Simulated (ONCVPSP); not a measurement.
# Hg: generating and testing an ONCV potential

Aim: build the potential from the settings below, then test how well it stands in for the atom: other configurations, scattering, ghost states and the plane-wave cutoff that it needs.

Program: ONCVPSP 4.0.1. Reference atom: PBE, scalar-relativistic, spherical and spin-unpolarised. All values are calculated.

## Step 1: The atom and the settings

The settings as typed:

- element: mercury (Hg, Z = 80)
- type: optimised norm-conserving Vanderbilt (ONCV)
- frozen core: [Xe] 4f14
- valence charge: 12
- reference configuration: 5d10 6s2
- partial waves: 6s: rc 2.45 bohr, ncon 3, nbas 8, qcut 3 1/bohr, 1 projector; p scattering state at 0.06 Ha: rc 2.50 bohr, ncon 4, nbas 7, qcut 2.7 1/bohr, 2 projectors, debl 2.1 Ha; 5d: rc 1.45 bohr, ncon 4, nbas 7, qcut 7.8 1/bohr, 1 projector
- local potential: polynomial inside 1.30 bohr (lpopt 5, dvloc0 4 Ha)
- core correction: Teter function, fcfact 3.25, rcfact 1.75

## Step 2: Generating the potential

Hg.dat reads:

```
# ATOM AND REFERENCE CONFIGURATION
# atsym  z   nc   nv     iexc    psfile
  Hg 80.00   12    2        4      upf
#
#   n    l    f
    1    0    2.00
    2    0    2.00
    2    1    6.00
    3    0    2.00
    3    1    6.00
    3    2   10.00
    4    0    2.00
    4    1    6.00
    4    2   10.00
    4    3   14.00
    5    0    2.00
    5    1    6.00
    5    2   10.00
    6    0    2.00
#
# PSEUDOPOTENTIAL AND OPTIMIZATION
# lmax
    2
#
#   l,   rc,      ep,       ncon, nbas, qcut
    0    2.45    0.00    3    8    3.00
    1    2.50    0.06    4    7    2.70
    2    1.45    0.00    4    7    7.80
#
# LOCAL POTENTIAL
# lloc, lpopt,  rc(5),   dvloc0
    4    5    1.30    4.00
#
# VANDERBILT-KLEINMAN-BYLANDER PROJECTORs
# l, nproj, debl
    0    1    3.70
    1    2    2.10
    2    1    3.70
#
# MODEL CORE CHARGE
# icmod, fcfact, rcfact
    3    3.25    1.75
#
# LOG DERIVATIVE ANALYSIS
# epsh1, epsh2, depsh
   -2.00    5.00    0.02
#
# OUTPUT GRID
# rlmax, drl
    6.00    0.01
#
# TEST CONFIGURATIONS
# ncnf
    4
# nvcnf
#   n    l    f
    2
    5    2   10.00
    6    0    1.00
#
    2
    5    2   10.00
    6    0    0.00
#
    2
    5    2    9.00
    6    0    0.00
#
    3
    5    2   10.00
    6    0    0.00
    6    1    2.00
#
```

Started as:

```
$ oncvpsp.x < Hg.dat > Hg.out
```

Output in Hg.out (without the consistency checks and plot data):

```text
ONCVPSP  (Optimized Norm-Conservinng Vanderbilt PSeudopotential)
scalar-relativistic version 4.0.1

#   n    l    f        energy (Ha)
    1    0    2.00    -3.0571099E+03
    2    0    2.00    -5.4180786E+02
    2    1    6.00    -4.6712143E+02
    3    0    2.00    -1.2857234E+02
    3    1    6.00    -1.0699901E+02
    3    2   10.00    -8.4329248E+01
    4    0    2.00    -2.8269624E+01
    4    1    6.00    -2.1198520E+01
    4    2   10.00    -1.2816109E+01
    4    3   14.00    -3.5237947E+00
    5    0    2.00    -4.3431259E+00
    5    1    6.00    -2.4444131E+00
    5    2   10.00    -3.6236400E-01
    6    0    2.00    -2.5051602E-01

Reference configufation results
  iterations    27
  all-electron total energy (Ha)   -1.96227115D+04

Begin loop to  construct optimized pseudo wave functions
and semi-local pseudopoentials for all angular momenta

Calculating optimized projector #   1

 for l=   0

    Fraction of norm inside rc  0.460208
    Optimizing pswf for qcut=   3.01 a_B^-1,  ecut=   4.52 Ha
    Residual kinetic energy error=  4.93D-04 Ha

    Energy error per electron        Cutoff
         Ha          eV             Ha
         0.01000     0.27211        2.63
         0.00100     0.02721        4.09
         0.00010     0.00272       19.00
         0.00001     0.00027       42.80

WARNING wellstate: moderately localized bound state found for n= 6 l=  1
WARNING scattering state with energy  0.05000000
WARNING will be used for the first projector

   Wellstate for l =  1  n =  6
     eigenvalue =   0.0500
     asymptotic potential =   0.5500
     half-point radius =  4.8419

   Wellstate for l =  1  n =  8
     eigenvalue =   2.1500
     asymptotic potential =   2.6500
     half-point radius =  4.5480

Calculating optimized projector #   1

 for l=   1

    Fraction of norm inside rc  0.283236
    Optimizing pswf for qcut=   2.70 a_B^-1,  ecut=   3.65 Ha
    Residual kinetic energy error=  1.50D-03 Ha

    Energy error per electron        Cutoff
         Ha          eV             Ha
         0.01000     0.27211        1.11
         0.00100     0.02721        4.07
         0.00010     0.00272       15.47
         0.00001     0.00027       20.93

Calculating optimized projector #   2

 for l=   1

    Fraction of norm inside rc  0.153046
    Optimizing pswf for qcut=   2.70 a_B^-1,  ecut=   3.65 Ha
    Residual kinetic energy error=  7.35D-02 Ha

    Energy error per electron        Cutoff
         Ha          eV             Ha
         0.01000     0.27211        5.75
         0.00100     0.02721       16.07
         0.00010     0.00272       30.52
         0.00001     0.00027       37.54

Calculating optimized projector #   1

 for l=   2

    Fraction of norm inside rc  0.552799
    Optimizing pswf for qcut=   7.79 a_B^-1,  ecut=  30.37 Ha
    Residual kinetic energy error=  4.82D-06 Ha

    Energy error per electron        Cutoff
         Ha          eV             Ha
         0.01000     0.27211       17.27
         0.00100     0.02721       21.81
         0.00010     0.00272       25.65
         0.00001     0.00027       29.38

Construct Vanderbilt / Kleinmman-Bylander projectors

B matrix Hermiticity error, ll=   1
   1   2   -1.1996E-04

  Orthonormal projector coefficients  5.1407E+00  5.7464E-01

Model core correction analysis
  based on d2Exc/dn_idn_j

d2excae - all-electron derivatives

   -1.750156D-02   -8.988719D-03
   -8.987934D-03   -2.359417D-02

d2excps - pseudofunction derivatives with no core correction

   -2.609791D-02   -1.060329D-02
   -1.060238D-02   -2.380409D-02

rms 2nd derivative error    4.448442E-03

rmatch, rhocmatch    1.1673    6.1808

Teter function model core charge with specified parameters

d2excps - pseudofunction derivatives with core correction

   -1.567686D-02   -8.012662D-03
   -8.012435D-03   -2.050229D-02

rms 2nd derivative error    1.923118E-03

Pseudoatom total energy  -42.261095

Diagnostic tests using Vanderbilt-Kleinman-Bylander pseudopotentials
  1 or more projectors used as specified by nproj input data

   l    rcore       rmatch      e in        delta e   norm test  slope test

   0   2.4509390   2.5253548  -0.2505160   0.0000421   1.0000241   1.0005009

   1   2.5102931   2.5865110   0.0500000   0.0000011   1.0000450   1.0000450
   1   2.5102931   2.5865110   2.1500000   0.0000060   1.0000081   1.0000081

   2   1.4564923   1.5007145  -0.3623640  -0.0000025   1.0000009   1.0000146

 Testing for bound ghosts
   n   l    E NL Schr. Eq   E Basis Diag.   E Cutoff

       0                       -3.556264     31.15  WARNING - GHOST(-)
   1   0       -0.250474       -0.249128     31.15

   2   1       -0.038442       -0.018310     34.94

   3   2       -0.362366       -0.357796     86.64

 Testing for highly-localized positive-energy ghosts
       l    <radius>/rc     E Basis Diag.   E Cutoff

       1        0.768769        1.659922     34.94  WARNING - GHOST(+)

Test configuration 0

   n   l     f        eae           eps        diff
   1   0  2.0000-3057.10986604
   2   0  2.0000 -541.80785834
   2   1  6.0000 -467.12143130
   3   0  2.0000 -128.57233851
   3   1  6.0000 -106.99900870
   3   2 10.0000  -84.32924789
   4   0  2.0000  -28.26962435
   4   1  6.0000  -21.19851959
   4   2 10.0000  -12.81610892
   4   3 14.0000   -3.52379465
   5   0  2.0000   -4.34312593
   5   1  6.0000   -2.44441305
   5   2 10.0000   -0.36236400   -0.36236647   -2.47D-06
   6   0  2.0000   -0.25051602   -0.25047389    4.21D-05

    Total energies and differences
      AE_ref= -1.96227115D+04  AE_tst= -1.96227115D+04  dif=  0.00D+00
      PS_ref= -4.22610950D+01  PS_tst= -4.22610950D+01  dif=  5.68D-14
      PSP excitation error= -5.68D-14

Test configuration 1

   n   l     f        eae           eps        diff
   1   0  2.0000-3057.44386625
   2   0  2.0000 -542.13923203
   2   1  6.0000 -467.45285296
   3   0  2.0000 -128.90426274
   3   1  6.0000 -107.33094002
   3   2 10.0000  -84.66095667
   4   0  2.0000  -28.60197174
   4   1  6.0000  -21.53085126
   4   2 10.0000  -13.14835009
   4   3 14.0000   -3.85607981
   5   0  2.0000   -4.67663312
   5   1  6.0000   -2.77914496
   5   2 10.0000   -0.69244221   -0.69444041   -2.00D-03
   6   0  1.0000   -0.54069072   -0.54454300   -3.85D-03

    Total energies and differences
      AE_ref= -1.96227115D+04  AE_tst= -1.96223187D+04  dif=  3.93D-01
      PS_ref= -4.22610950D+01  PS_tst= -4.18666255D+01  dif=  3.94D-01
      PSP excitation error= -1.69D-03

Test configuration 2

   n   l     f        eae           eps        diff
   1   0  2.0000-3057.81905312
   2   0  2.0000 -542.51082880
   2   1  6.0000 -467.82452372
   3   0  2.0000 -129.27630691
   3   1  6.0000 -107.70299208
   3   2 10.0000  -85.03275087
   4   0  2.0000  -28.97435392
   4   1  6.0000  -21.90318656
   4   2 10.0000  -13.52053633
   4   3 14.0000   -4.22823572
   5   0  2.0000   -5.04935027
   5   1  6.0000   -3.15256313
   5   2 10.0000   -1.05771192   -1.06543242   -7.72D-03

    Total energies and differences
      AE_ref= -1.96227115D+04  AE_tst= -1.96216214D+04  dif=  1.09D+00
      PS_ref= -4.22610950D+01  PS_tst= -4.11612186D+01  dif=  1.10D+00
      PSP excitation error= -9.76D-03

Test configuration 3

   n   l     f        eae           eps        diff
   1   0  2.0000-3058.38430857
   2   0  2.0000 -543.07789026
   2   1  6.0000 -468.39159278
   3   0  2.0000 -129.84095612
   3   1  6.0000 -108.26762353
   3   2 10.0000  -85.59784889
   4   0  2.0000  -29.53717488
   4   1  6.0000  -22.46585018
   4   2 10.0000  -14.08309019
   4   3 14.0000   -4.79008108
   5   0  2.0000   -5.60160813
   5   1  6.0000   -3.69512929
   5   2  9.0000   -1.56104635   -1.57715615   -1.61D-02

    Total energies and differences
      AE_ref= -1.96227115D+04  AE_tst= -1.96203158D+04  dif=  2.40D+00
      PS_ref= -4.22610950D+01  PS_tst= -3.98436804D+01  dif=  2.42D+00
      PSP excitation error= -2.17D-02

Test configuration 4

   n   l     f        eae           eps        diff
   1   0  2.0000-3057.26246154
   2   0  2.0000 -541.95733745
   2   1  6.0000 -467.27085345
   3   0  2.0000 -128.72292497
   3   1  6.0000 -107.14958822
   3   2 10.0000  -84.47953976
   4   0  2.0000  -28.42089826
   4   1  6.0000  -21.34974993
   4   2 10.0000  -12.96719957
   4   3 14.0000   -3.67494870
   5   0  2.0000   -4.49584899
   5   1  6.0000   -2.59811878
   5   2 10.0000   -0.50779697   -0.51141797   -3.62D-03
   6   1  2.0000   -0.10547267   -0.10577211   -2.99D-04

    Total energies and differences
      AE_ref= -1.96227115D+04  AE_tst= -1.96222493D+04  dif=  4.62D-01
      PS_ref= -4.22610950D+01  PS_tst= -4.17963921D+01  dif=  4.65D-01
      PSP excitation error= -2.54D-03
```

Run time: 2.7 s. Hardware: 1 thread of Intel Xeon 6975P-C, shared host.

The projector energies used in the p channel were 0.050, 2.150 Ha; the program set a typed value aside.

Partial waves on a coarse radial grid (AE all-electron, PS pseudo):

| r (bohr) | 6s AE | 6s PS |
| --- | --- | --- |
| 0.125 | -0.1421 | 0.0145 |
| 0.250 | 0.1380 | 0.0314 |
| 0.375 | 0.1568 | 0.0529 |
| 0.500 | -0.0940 | 0.0800 |
| 0.625 | -0.2822 | 0.1133 |
| 0.750 | -0.3201 | 0.1531 |
| 0.875 | -0.2413 | 0.1994 |
| 1.000 | -0.0999 | 0.2518 |
| 1.125 | 0.0609 | 0.3091 |
| 1.250 | 0.2148 | 0.3692 |
| 1.375 | 0.3489 | 0.4292 |
| 1.500 | 0.4583 | 0.4863 |
| 1.625 | 0.5429 | 0.5384 |
| 1.750 | 0.6049 | 0.5844 |
| 1.875 | 0.6472 | 0.6233 |
| 2.000 | 0.6729 | 0.6541 |
| 2.125 | 0.6851 | 0.6747 |
| 2.250 | 0.6865 | 0.6832 |
| 2.375 | 0.6793 | 0.6791 |
| 2.500 | 0.6655 | 0.6655 |
| 2.625 | 0.6466 | 0.6466 |
| 2.750 | 0.6240 | 0.6240 |
| 2.875 | 0.5988 | 0.5988 |
| 3.000 | 0.5719 | 0.5719 |
| 3.125 | 0.5440 | 0.5440 |
| 3.250 | 0.5156 | 0.5156 |

Densities times 4π (e/bohr³); a dash where the program caps the true core:

```
r (bohr)  pseudo valence  true core  model core
   0.125         0.04908          –       19.85
   0.375           1.326          –       18.05
   0.625           5.183          –        14.9
   0.875           7.655      22.79       11.13
   1.125           6.498      7.513       7.467
   1.375           4.083      2.288       4.463
   1.625            2.32     0.6562       2.342
   1.875           1.316     0.1839       1.055
   2.125          0.7699    0.05144      0.3941
   2.375          0.4607    0.01447      0.1141
   2.625          0.2786   0.004105     0.02206
   2.875           0.171   0.001174    0.001691
   3.125          0.1063  0.0003388   6.059e-05
```

## Step 3: Transferability, from the output's test configurations

The tests as a table, with energies relative to 5d10 6s2.

| valence configuration | charge | ΔE all-electron (eV) | error AE − PS (meV) |
| --- | --- | --- | --- |
| 5d10 6s1 | +1 | 10.688 | -46 |
| 5d10 6s0 | +2 | 29.664 | -266 |
| 5d9 6s0 | +3 | 65.191 | -590 |
| 5d10 6s0 6p2 | 0 | 12.576 | -69 |

## Step 4: Logarithmic derivatives

Taken from the files of the generation run. The phase is arctan(r·R′/R) of the radial function R, unwrapped, with energies in Ha. A pole is an energy at which the radial function vanishes at the test radius. The pseudo phase is shifted by a multiple of π to meet the all-electron one at the reference energy. Levels narrower than the energy grid can be missing from the poles. The last column is the largest difference on the grid between −0.5 and +0.5 Ha.

| channel | radius (bohr) | reference (Ha) | poles AE | poles PS | window around the reference with phases within 0.05 rad (Ha) | largest difference near zero (rad) |
| --- | --- | --- | --- | --- | --- | --- |
| s | 2.48 | -0.25 | 0.84 | 0.73, 3.21 | below 1.1 | 0.009 |
| p | 2.54 | 0.05 | 1.63 | 1.58, 1.72 | below 1.7 | 0.005 |
| d | 1.47 | -0.36 | 1.82 | 1.77 | below 4.4 | 0.001 |

Phases (rad) along the scan:

| E (Ha) | s AE | s PS | d AE | d PS |
| --- | --- | --- | --- | --- |
| -1.98 | 1.255 | 1.252 | 0.668 | 0.663 |
| -1.62 | 1.186 | 1.181 | 0.356 | 0.350 |
| -1.26 | 1.057 | 1.050 | -0.111 | -0.115 |
| -0.90 | 0.744 | 0.733 | -0.601 | -0.602 |
| -0.54 | -0.199 | -0.206 | -0.947 | -0.947 |
| -0.18 | -1.078 | -1.078 | -1.160 | -1.160 |
| 0.18 | -1.370 | -1.375 | -1.295 | -1.295 |
| 0.54 | -1.501 | -1.515 | -1.387 | -1.388 |
| 0.90 | -1.583 | -1.616 | -1.454 | -1.456 |
| 1.26 | -1.652 | -1.733 | -1.506 | -1.509 |
| 1.62 | -1.724 | -2.020 | -1.550 | -1.554 |
| 1.98 | -1.825 | -3.836 | -1.587 | -1.593 |
| 2.34 | -2.019 | -4.483 | -1.621 | -1.628 |
| 2.70 | -2.610 | -4.620 | -1.653 | -1.663 |
| 3.06 | -3.846 | -4.690 | -1.686 | -1.699 |
| 3.42 | -4.314 | -4.742 | -1.720 | -1.738 |
| 3.78 | -4.475 | -4.792 | -1.756 | -1.782 |
| 4.14 | -4.556 | -4.854 | -1.798 | -1.835 |
| 4.50 | -4.606 | -4.952 | -1.849 | -1.903 |
| 4.86 | -4.641 | -5.185 | -1.913 | -1.997 |

## Step 5: Plane-wave cutoff and ghosts

Read off the output, the cutoffs (Ha) at which the residual kinetic energy of the hardest occupied pseudo-wave falls to 1 and 0.1 mHa per electron: 22 Ha and 26 Ha.

The program's own ghost test: GHOST(-) flagged for s at -96.8 eV; GHOST(+) flagged for p at 45.2 eV.

Cutoff (Ha) at which the first wave of each channel reaches a given error (Ha per electron):

```
  error     s     p     d
1.0e-02   2.6   1.1  17.3
3.2e-03   3.4   2.9  19.6
1.0e-03   4.1   4.1  21.8
3.2e-04   6.0   8.2  23.8
1.0e-04  19.0  15.5  25.6
3.2e-05  31.3  18.7  27.2
1.0e-05  42.8  20.9  29.4
```

## Step 6: Outcome

```
                                                quantity                  value
  cutoffs for 1 and 0.1 mHa per electron, occupied waves        22 Ha and 26 Ha
                                            bound ghosts         s at -96.77 eV
                                          GHOST(+) flags             p at 45 eV
                            largest test error (AE − PS)  -590 meV, for 5d9 6s0
largest phase difference near zero energy, channels read              0.009 rad
 rms error of d²Exc/dn², without and with the model core      4.45 and 1.92 mHa
                 projector energies reset by the program     p: 0.050, 2.150 Ha
```

**Reading.** It has a bound ghost (s), a state that the atom doesn't have, and that rules the file out. By total energies transferability is poor: the largest error is 590 meV on 65.2 eV, for 5d9 6s0. That test lies far up in energy; among those under 40 eV, nearer to bonding, the largest error is 266 meV. It counts as of middling hardness, with 22 Ha needed at the looser tolerance. At the looser tolerance the 5d wave is the slowest; 6s needs 4 Ha. Near zero energy the phases of the channels with partial waves agree within 0.009 rad. The program also flags highly localised states, GHOST(+) (p). All of this concerns the isolated atom, not yet a solid.
